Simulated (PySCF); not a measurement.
# C2H5BrSi: core binding energies at several levels of theory, part 2 of 2

PySCF 2.14.0. Atoms count from 0. Earlier steps stand in the parts before.

## (8) Core-electron binding energies: SCAN, X2C

What the job is given:

```
{"job": {"kind": "xps", "basis": "pcX-1"}, "charge": 0, "multiplicity": 1}
Br     2.284679     1.363609    -1.080703
Si     0.815362     0.563618     0.368631
C     -0.089358    -0.992560    -0.038950
C     -0.930770     0.306362    -0.171403
H      1.162681     0.932411     1.759167
H     -0.368764    -1.683835     0.764424
H      0.145662    -1.512024    -0.974571
H     -1.745368     0.445130     0.548838
H     -1.219646     0.593526    -1.188601
```

With the program's defaults for keys left out, this is: delta-SCF UKS SCAN, pcX-1 on the ionised atom, pcseg-1 elsewhere, spin-free X2C.

Output:

```text
ground state, core basis on atom 1 (Si), 120 functions
  cycle   1  E = -2967.88856465  |g| = 4.98e-01
  cycle   2  E = -2967.73461435  |g| = 8.54e-01
  cycle   3  E = -2967.95710274  |g| = 7.86e-02
  cycle   4  E = -2967.95925552  |g| = 2.66e-02
  cycle   5  E = -2967.95944491  |g| = 1.07e-02
  cycle   6  E = -2967.95948394  |g| = 3.10e-03
  cycle   7  E = -2967.95948899  |g| = 4.37e-04
  E(ground) = -2968.09835306 Eh
hole in Si 1s of atom 1
  cycle   1  E = -2899.00156563  |g| = 4.35e+00
  cycle   2  E = -2898.82086576  |g| = 2.26e+00
  cycle   3  E = -2899.30887735  |g| = 1.03e+00
  cycle   4  E = -2899.98355495  |g| = 3.61e-01
  cycle   5  E = -2900.06146428  |g| = 1.06e-01
  cycle   6  E = -2900.06511279  |g| = 6.88e-02
  cycle   7  E = -2900.06796952  |g| = 1.24e-02
  cycle   8  E = -2900.06809027  |g| = 2.71e-03
  cycle   9  E = -2900.06809863  |g| = 7.62e-04
  cycle  10  E = -2900.06809668  |g| = 2.72e-04
  E(ion) = -2900.21327159 Eh   <S^2> = 0.7530   hole on atom = 1.000   binding energy = 1847.247 eV
hole in Si 2p of atom 1
  cycle   1  E = -2963.65720894  |g| = 1.24e+00
  cycle   2  E = -2963.27239321  |g| = 1.29e+00
  cycle   3  E = -2963.87308010  |g| = 4.03e-01
  cycle   4  E = -2963.98160503  |g| = 9.97e-02
  cycle   5  E = -2963.98696863  |g| = 4.01e-02
  cycle   6  E = -2963.98778297  |g| = 1.35e-02
  cycle   7  E = -2963.98789662  |g| = 3.69e-03
  cycle   8  E = -2963.98790868  |g| = 5.13e-04
  cycle   9  E = -2963.98790689  |g| = 2.16e-04
  E(ion) = -2964.13616692 Eh   <S^2> = 0.7518   hole on atom = 1.002   binding energy = 107.817 eV
  2p3/2 = 107.539 eV   2p1/2 = 108.165 eV
ground state, core basis on atom 2 (C), 108 functions
  cycle   1  E = -2967.86086904  |g| = 4.98e-02
  cycle   2  E = -2967.86007627  |g| = 6.90e-02
  cycle   3  E = -2967.86151830  |g| = 8.43e-03
  cycle   4  E = -2967.86153824  |g| = 4.54e-03
  cycle   5  E = -2967.86154421  |g| = 8.68e-04
  cycle   6  E = -2967.86154570  |g| = 1.83e-04
  E(ground) = -2968.04271992 Eh
hole in C 1s of atom 2
  cycle   1  E = -2956.61503043  |g| = 1.51e+00
  cycle   2  E = -2955.77859495  |g| = 1.89e+00
  cycle   3  E = -2957.13539880  |g| = 3.60e-01
  cycle   4  E = -2957.18234982  |g| = 1.45e-01
  cycle   5  E = -2957.19436184  |g| = 5.83e-02
  cycle   6  E = -2957.19661829  |g| = 7.53e-03
  cycle   7  E = -2957.19665928  |g| = 4.14e-03
  cycle   8  E = -2957.19666937  |g| = 2.12e-03
  cycle   9  E = -2957.19667500  |g| = 8.20e-04
  cycle  10  E = -2957.19667467  |g| = 2.06e-04
  E(ion) = -2957.37609570 Eh   <S^2> = 0.7720   hole on atom = 1.000   binding energy = 290.254 eV
```

Wall time 7.3 s (1 thread of Arm Neoverse V2, shared host); peak memory 0.51 GiB.

Binding energies by hole, beside the orbital energy of the ground state; the difference holds orbital relaxation and, for a density functional, its self-interaction error:

```csv
hole,stands for,environment,ΔSCF (eV; 2p as the shell's mean),−ε (eV),⟨S²⟩
Si1s on Si1,Si1,"silicon bonded to 2 C, Br, H, in a 3-membered ring",1847.25,1794.3,0.753
Si2p on Si1,Si1,"silicon bonded to 2 C, Br, H, in a 3-membered ring",107.75,97.1,0.752
C1s on C2,"C2, C3",three-membered-ring carbon,290.25,273.7,0.772
```

Each hole run stands for the others of its class of like atoms.

With the spin-orbit splitting: Si1 2p3/2 107.54, 2p1/2 108.17 eV. The table gives each 2p level as the mean over the whole 2p shell (two parts 2p3/2, one part 2p1/2), which differs a little from the single hole in the log.

## (9) Core holes by ΔSCF: SCAN, X2C

The job, as its differences from that of step 8:

```diff
@@ -1,2 +1,2 @@
-{"job": {"kind": "xps", "basis": "pcX-1"}, "charge": 0, "multiplicity": 1}
+{"job": {"kind": "xps", "basis": "def2-TZVP"}, "charge": 0, "multiplicity": 1}
 Br     2.284679     1.363609    -1.080703
```

With the program's defaults for keys left out, this is: delta-SCF UKS SCAN, def2-TZVP on the ionised atom, pcseg-1 elsewhere, spin-free X2C.

Output:

```text
ground state, core basis on atom 1 (Si), 117 functions
  cycle   1  E = -2967.84088231  |g| = 5.03e-01
  cycle   2  E = -2967.67607287  |g| = 8.73e-01
  cycle   3  E = -2967.90956637  |g| = 8.49e-02
  cycle   4  E = -2967.91225618  |g| = 2.37e-02
  cycle   5  E = -2967.91240544  |g| = 1.01e-02
  cycle   6  E = -2967.91243015  |g| = 3.77e-03
  cycle   7  E = -2967.91243513  |g| = 5.60e-04
  cycle   8  E = -2967.91243219  |g| = 1.67e-04
  E(ground) = -2968.05227129 Eh
hole in Si 1s of atom 1
  cycle   1  E = -2898.93760563  |g| = 2.96e+00
  cycle   2  E = -2898.61721295  |g| = 1.93e+00
  cycle   3  E = -2899.23997013  |g| = 9.22e-01
  cycle   4  E = -2899.84963585  |g| = 2.29e-01
  cycle   5  E = -2899.87691142  |g| = 1.06e-01
  cycle   6  E = -2899.88312127  |g| = 3.57e-02
  cycle   7  E = -2899.88389641  |g| = 8.19e-03
  cycle   8  E = -2899.88395079  |g| = 1.89e-03
  cycle   9  E = -2899.88395340  |g| = 6.89e-04
  cycle  10  E = -2899.88395364  |g| = 3.40e-04
  E(ion) = -2900.02984990 Eh   <S^2> = 0.7530   hole on atom = 1.000   binding energy = 1850.984 eV
hole in Si 2p of atom 1
  cycle   1  E = -2963.61182020  |g| = 1.19e+00
  cycle   2  E = -2963.14944460  |g| = 1.29e+00
  cycle   3  E = -2963.80228789  |g| = 4.39e-01
  cycle   4  E = -2963.93273384  |g| = 9.71e-02
  cycle   5  E = -2963.93759113  |g| = 4.45e-02
  cycle   6  E = -2963.93862893  |g| = 1.39e-02
  cycle   7  E = -2963.93875144  |g| = 3.05e-03
  cycle   8  E = -2963.93875991  |g| = 5.26e-04
  cycle   9  E = -2963.93875863  |g| = 2.18e-04
  E(ion) = -2964.08913925 Eh   <S^2> = 0.7517   hole on atom = 1.003   binding energy = 107.842 eV
  2p3/2 = 107.575 eV   2p1/2 = 108.191 eV
ground state, core basis on atom 2 (C), 115 functions
  cycle   1  E = -2967.88238461  |g| = 2.39e-02
  cycle   2  E = -2967.88229122  |g| = 2.84e-02
  cycle   3  E = -2967.88253054  |g| = 6.67e-03
  cycle   4  E = -2967.88253931  |g| = 1.91e-03
  cycle   5  E = -2967.88254429  |g| = 6.08e-04
  cycle   6  E = -2967.88254145  |g| = 1.26e-04
  E(ground) = -2968.06422007 Eh
hole in C 1s of atom 2
  cycle   1  E = -2956.63416758  |g| = 1.47e+00
  cycle   2  E = -2955.82605771  |g| = 1.75e+00
  cycle   3  E = -2957.11645437  |g| = 4.11e-01
  cycle   4  E = -2957.18879111  |g| = 1.38e-01
  cycle   5  E = -2957.19957225  |g| = 5.87e-02
  cycle   6  E = -2957.20185461  |g| = 8.23e-03
  cycle   7  E = -2957.20190919  |g| = 4.07e-03
  cycle   8  E = -2957.20192176  |g| = 2.51e-03
  cycle   9  E = -2957.20192864  |g| = 8.49e-04
  cycle  10  E = -2957.20192800  |g| = 2.83e-04
  E(ion) = -2957.38156247 Eh   <S^2> = 0.7712   hole on atom = 1.000   binding energy = 290.690 eV
```

Wall time 8.3 s (1 thread of Arm Neoverse V2, shared host); peak memory 0.51 GiB.

The holes in one table. −ε is the ground-state orbital energy:

| hole | stands for | environment | ΔSCF (eV; 2p as the shell's mean) | −ε (eV) | ⟨S²⟩ |
| --- | --- | --- | --- | --- | --- |
| Si1s on Si1 | Si1 | silicon bonded to 2 C, Br, H, in a 3-membered ring | 1850.98 | 1795.1 | 0.753 |
| Si2p on Si1 | Si1 | silicon bonded to 2 C, Br, H, in a 3-membered ring | 107.78 | 97.0 | 0.752 |
| C1s on C2 | C2, C3 | three-membered-ring carbon | 290.69 | 273.7 | 0.771 |

Each hole run stands for the others of its class of like atoms.

With the spin-orbit splitting: Si1 2p3/2 107.58, 2p1/2 108.19 eV. The table gives each 2p level as the mean over the whole 2p shell (two parts 2p3/2, one part 2p1/2), which differs a little from the single hole in the log.

## (10) Core-electron binding energies: SCAN, non-relativistic

The job, as its differences from that of step 9:

```diff
@@ -1,2 +1,2 @@
-{"job": {"kind": "xps", "basis": "def2-TZVP"}, "charge": 0, "multiplicity": 1}
+{"job": {"kind": "xps", "x2c": false}, "charge": 0, "multiplicity": 1}
 Br     2.284679     1.363609    -1.080703
```

Level: delta-SCF UKS SCAN, pcX-2 on the ionised atom, pcseg-1 elsewhere, non-relativistic.

Output:

```text
ground state, core basis on atom 1 (Si), 140 functions
  cycle   1  E = -2942.47391018  |g| = 5.75e-01
  cycle   2  E = -2942.30418700  |g| = 8.88e-01
  cycle   3  E = -2942.53822828  |g| = 1.18e-01
  cycle   4  E = -2942.54284524  |g| = 3.71e-02
  cycle   5  E = -2942.54324942  |g| = 1.03e-02
  cycle   6  E = -2942.54327703  |g| = 4.03e-03
  cycle   7  E = -2942.54328187  |g| = 8.02e-04
  cycle   8  E = -2942.54328328  |g| = 1.71e-04
  E(ground) = -2942.68179468 Eh
hole in Si 1s of atom 1
  cycle   1  E = -2873.75432879  |g| = 4.32e+00
  cycle   2  E = -2873.44950930  |g| = 2.33e+00
  cycle   3  E = -2873.97457523  |g| = 1.08e+00
  cycle   4  E = -2874.72147059  |g| = 3.88e-01
  cycle   5  E = -2874.80829996  |g| = 1.18e-01
  cycle   6  E = -2874.81253318  |g| = 7.66e-02
  cycle   7  E = -2874.81598977  |g| = 1.46e-02
  cycle   8  E = -2874.81614303  |g| = 3.61e-03
  cycle   9  E = -2874.81615118  |g| = 1.04e-03
  cycle  10  E = -2874.81615146  |g| = 4.82e-04
  E(ion) = -2874.95992053 Eh   <S^2> = 0.7532   hole on atom = 1.000   binding energy = 1842.806 eV
hole in Si 2p of atom 1
  cycle   1  E = -2938.24455563  |g| = 1.24e+00
  cycle   2  E = -2937.78370494  |g| = 1.37e+00
  cycle   3  E = -2938.45352219  |g| = 4.24e-01
  cycle   4  E = -2938.56974902  |g| = 1.11e-01
  cycle   5  E = -2938.57629034  |g| = 4.29e-02
  cycle   6  E = -2938.57715002  |g| = 1.59e-02
  cycle   7  E = -2938.57729818  |g| = 5.32e-03
  cycle   8  E = -2938.57731848  |g| = 6.73e-04
  cycle   9  E = -2938.57731762  |g| = 2.88e-04
  E(ion) = -2938.72554956 Eh   <S^2> = 0.7519   hole on atom = 1.002   binding energy = 107.655 eV
  2p3/2 = 107.386 eV   2p1/2 = 108.007 eV
ground state, core basis on atom 2 (C), 129 functions
  cycle   1  E = -2942.50364543  |g| = 4.43e-02
  cycle   2  E = -2942.50351416  |g| = 3.14e-02
  cycle   3  E = -2942.50370815  |g| = 1.87e-02
  cycle   4  E = -2942.50381009  |g| = 4.20e-03
  cycle   5  E = -2942.50381259  |g| = 8.39e-04
  cycle   6  E = -2942.50381485  |g| = 1.52e-04
  E(ground) = -2942.68332504 Eh
hole in C 1s of atom 2
  cycle   1  E = -2931.25803488  |g| = 1.51e+00
  cycle   2  E = -2930.39798356  |g| = 1.92e+00
  cycle   3  E = -2931.78454180  |g| = 3.50e-01
  cycle   4  E = -2931.82786149  |g| = 1.50e-01
  cycle   5  E = -2931.84037379  |g| = 5.77e-02
  cycle   6  E = -2931.84243548  |g| = 8.95e-03
  cycle   7  E = -2931.84248857  |g| = 5.30e-03
  cycle   8  E = -2931.84250417  |g| = 2.33e-03
  cycle   9  E = -2931.84251224  |g| = 1.10e-03
  cycle  10  E = -2931.84251111  |g| = 2.64e-04
  E(ion) = -2932.02039645 Eh   <S^2> = 0.7729   hole on atom = 1.000   binding energy = 290.153 eV
```

Wall time 8.8 s (1 thread of Arm Neoverse V2, shared host); peak memory 0.51 GiB.

Binding energies by hole, beside the orbital energy of the ground state; the difference holds orbital relaxation and, for a density functional, its self-interaction error:

| hole | stands for | environment | ΔSCF (eV; 2p as the shell's mean) | −ε (eV) | ⟨S²⟩ |
| --- | --- | --- | --- | --- | --- |
| Si1s on Si1 | Si1 | silicon bonded to 2 C, Br, H, in a 3-membered ring | 1842.81 | 1790.0 | 0.753 |
| Si2p on Si1 | Si1 | silicon bonded to 2 C, Br, H, in a 3-membered ring | 107.59 | 97.0 | 0.752 |
| C1s on C2 | C2, C3 | three-membered-ring carbon | 290.15 | 273.7 | 0.773 |

Each hole run stands for the others of its class of like atoms.

With the spin-orbit splitting: Si1 2p3/2 107.39, 2p1/2 108.01 eV. The table gives each 2p level as the mean over the whole 2p shell (two parts 2p3/2, one part 2p1/2), which differs a little from the single hole in the log.

## (11) Outcome

The summary covers parts 1 to 2.

```
                                           quantity                  value
                                        point group                     Cs
               rotational constants (main isotopes)  11.23, 1.68, 1.67 GHz
                  Si1s binding energies, SCAN/pcX-2         Si1 1847.16 eV
                  Si2p binding energies, SCAN/pcX-2          Si1 107.55 eV
                   C1s binding energies, SCAN/pcX-2           C2 290.26 eV
                 Si1s binding energies, B3LYP/pcX-2         Si1 1845.75 eV
                 Si2p binding energies, B3LYP/pcX-2          Si1 107.47 eV
                  C1s binding energies, B3LYP/pcX-2           C2 290.29 eV
                  Si1s binding energies, PBE0/pcX-2         Si1 1844.97 eV
                  Si2p binding energies, PBE0/pcX-2          Si1 107.19 eV
                   C1s binding energies, PBE0/pcX-2           C2 289.83 eV
                   Si1s binding energies, PBE/pcX-2         Si1 1843.75 eV
                   Si2p binding energies, PBE/pcX-2          Si1 106.79 eV
                    C1s binding energies, PBE/pcX-2           C2 289.47 eV
                    Si1s binding energies, HF/pcX-2         Si1 1848.11 eV
                    Si2p binding energies, HF/pcX-2          Si1 107.09 eV
                     C1s binding energies, HF/pcX-2           C2 289.97 eV
                  Si1s binding energies, SCAN/pcX-1         Si1 1847.25 eV
                  Si2p binding energies, SCAN/pcX-1          Si1 107.75 eV
                   C1s binding energies, SCAN/pcX-1           C2 290.25 eV
              Si1s binding energies, SCAN/def2-TZVP         Si1 1850.98 eV
              Si2p binding energies, SCAN/def2-TZVP          Si1 107.78 eV
               C1s binding energies, SCAN/def2-TZVP           C2 290.69 eV
Si1s binding energies, SCAN/pcX-2, non-relativistic         Si1 1842.81 eV
Si2p binding energies, SCAN/pcX-2, non-relativistic          Si1 107.59 eV
 C1s binding energies, SCAN/pcX-2, non-relativistic           C2 290.15 eV
```

**Reading.** Single values in the summary come from the first run of each kind that ended normally (SCAN/pcX-2), which need not be the best level. Relaxing lowered the energy by 0.111 eV in 9 steps; the close pair that moved most is Si1–H4, from 1.434 to 1.480 Å. No frequency check was run at this level, so the end point may be a saddle.
